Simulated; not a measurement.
**CHCl3 (chloroform): RPA@PBE/STO-3G**

Aim: the electronic atomisation energy of CHCl3 (chloroform) at RPA@PBE/STO-3G, from 4 runs. 

The calculation is run with an electronic-structure code.

59 further runs of the same task are left out: 7 that didn't finish, 52 set aside as unsound or not needed.

## 1. Starting point

CHCl3 has 5 atoms, charge 0, and is taken as a singlet. As SMILES, `ClC(Cl)Cl`. The coordinates come from a PBE0-D4/def2-TZVP relaxation.

Bond lengths: Cl1–C2 1.759 Å, C2–Cl3 1.759 Å, C2–Cl4 1.759 Å, C2–H5 1.085 Å. Angles: Cl1–C2–Cl3 111.2°, Cl1–C2–Cl4 111.2°, Cl3–C2–Cl4 111.1°, Cl1–C2–H5 107.7°, Cl3–C2–H5 107.7°, Cl4–C2–H5 107.7°.

## 2. A single-point energy at RPA@PBE/STO-3G

in.yaml reads:

```yaml
crystal:
  periodic: [false, false, false]
  atoms:
    - symbol: Cl
      position_ang: [-0.671480, 0.393200, 1.545220]
    - symbol: C
      position_ang: [0.050100, 0.086910, -0.029470]
    - symbol: Cl
      position_ang: [1.233860, -1.211460, 0.056410]
    - symbol: Cl
      position_ang: [-1.182490, -0.256800, -1.236530]
    - symbol: H
      position_ang: [0.570000, 0.988150, -0.335650]
basis:
  gaussian: {orbitals: STO-3G}
hamiltonian: {xc: pbe}
correlation: {method: rpa, frozen_orbitals: {C: 1, Cl: 5, H: 0}}
accuracy: high
```

Started as:

```console
$ dft run in.yaml --threads 1 --pin off --max-ram 3480MiB --events-out events.jsonl --progress --plain --runs-dir runs
```

Output:

```text
Warning: RAYON_NUM_THREADS=1 ignored (pool sized by the plan → 1); use --threads N
Functional definition: PBE
  name "PBE"
  parameter kappa = 0.804
  parameter beta = 0.06672455060314922
  exchange = pbe_x(kappa = kappa, mu = beta*pi^2/3)
  correlation = pbe_c(beta = beta)
635 factors; integrals over basis functions are off by at most 1.9e-8 eV
mean field evaluation 1: about -38177.0873 eV, gradient 3.4e1 eV
mean field evaluation 2: about -38177.0586 eV, gradient 3.4e1 eV
mean field evaluation 4: about -38180.7915 eV, gradient 3.7e-1 eV
mean field evaluation 8: about -38180.7918 eV, gradient 5.5e-4 eV
mean field evaluation 16: about -38180.7918 eV, gradient 2.5e-8 eV
mean field -38180.79178609 eV, -1403.1182182685 hartree, gradient 2.5e-8 eV, S^2 0.000000; 0 other end points of the search recorded, 0 dependent functions left out
16 core orbitals not correlated: weight in the atoms' cores, before any rotation towards them, 1.000 or more for the frozen orbitals, at most 0.000 for the correlated occupied ones
reference -38141.64329829 eV, -1401.6795378778 hartree; 13, 13 occupied and 4, 4 virtual orbitals, 635 factors
Total energy: -38146.24267890 eV, -1401.8485619975 hartree
```

Run time: 2.6 s. Hardware: 1 thread of Arm Neoverse V2, shared host; peak memory 0.12 GiB.

## 3. The C atom, same level

input.yaml reads:

```yaml
crystal:
  periodic: [false, false, false]
  atoms:
    - {symbol: C, position_ang: [0.000000, 0.000000, 0.000000]}
basis:
  gaussian: {orbitals: STO-3G}
magnetization: {spin_polarized: true, initial_magnetization: 2}
hamiltonian: {xc: pbe}
correlation: {method: rpa, frozen_orbitals: {C: 1}}
accuracy: high
```

Started as:

```console
$ dft run input.yaml --threads 1 --pin off --max-ram 3480MiB --events-out events.jsonl --progress --plain --runs-dir runs
```

Output (excerpt; [...] marks lines left out):

```text
Warning: RAYON_NUM_THREADS=1 ignored (pool sized by the plan → 1); use --threads N
[... 6 set-up lines as earlier in the session ...]
15 factors; integrals over basis functions are off by at most 9.8e-10 eV
mean field evaluation 1: about -1014.6260 eV, gradient 1.7e-12 eV
mean field evaluation 2: about -1014.6263 eV, gradient 7.8e-12 eV
mean field evaluation 4: about -1014.6261 eV, gradient 0.0e0 eV
mean field evaluation 8: about -1014.6262 eV, gradient 9.5e-2 eV
mean field evaluation 16: about -1014.6261 eV, gradient 1.1e-11 eV
mean field -1014.62632258 eV, -37.2868296162 hartree, gradient 1.5e-23 eV, S^2 2.000000; 7 other end points of the search recorded, 0 dependent functions left out
1 core orbitals not correlated: weight in the atoms' cores, before any rotation towards them, 1.000 or more for the frozen orbitals, at most 0.000 for the correlated occupied ones
reference -1012.21982732 eV, -37.1983925466 hartree; 3, 1 occupied and 1, 3 virtual orbitals, 15 factors
Total energy: -1013.94380846 eV, -37.2617476849 hartree
```

It took 0.32 s on 1 thread of Arm Neoverse V2, shared host.

## 4. The Cl atom, same level

molecule.yaml reads:

```yaml
crystal:
  periodic: [false, false, false]
  atoms:
    - symbol: Cl
      position_ang: [0.000000, 0.000000, 0.000000]
basis:
  gaussian:
    orbitals: STO-3G
correlation:
  method: rpa
  frozen_orbitals: {Cl: 5}
magnetization:
  spin_polarized: true
  initial_magnetization: 1
accuracy: high
hamiltonian:
  xc: {name: PBE}
```

Run the same way, it converges to -454.57165 Eh (log not shown).

## 5. The H atom

molecule.yaml reads:

```yaml
crystal:
  periodic: [false, false, false]
  atoms:
    - symbol: H
      position_ang: [0.000000, 0.000000, 0.000000]
basis:
  gaussian: {orbitals: STO-3G}
accuracy: high
magnetization: {spin_polarized: true, initial_magnetization: 1}
correlation: {method: rpa, frozen_orbitals: {H: 0}}
hamiltonian: {xc: pbe}
```

Run the same way, it converges to -0.46658 Eh (log not shown).

## 6. Results

At RPA@PBE/STO-3G, 16 core orbitals frozen:

```
                                  quantity           value
                    molecule: total energy  -1401.84856 Eh
molecule: RPA correlation energy (valence)      -169.0 mEh
                      C atom: total energy    -37.26175 Eh
  C atom: RPA correlation energy (valence)       -63.4 mEh
 C atom: ⟨S²⟩ of the reference determinant           2.000
                     Cl atom: total energy   -454.57165 Eh
 Cl atom: RPA correlation energy (valence)       -29.7 mEh
Cl atom: ⟨S²⟩ of the reference determinant           0.750
                      H atom: total energy     -0.46658 Eh
            H atom: RPA correlation energy         0.0 mEh
 H atom: ⟨S²⟩ of the reference determinant           0.750
             electronic atomisation energy       11.029 eV
```

In words: Taking the molecule apart into free atoms costs 11.03 eV (254 kcal/mol), before zero-point energy and without spin-orbit coupling. In a minimal basis such a difference can be off by several eV, whatever the method.
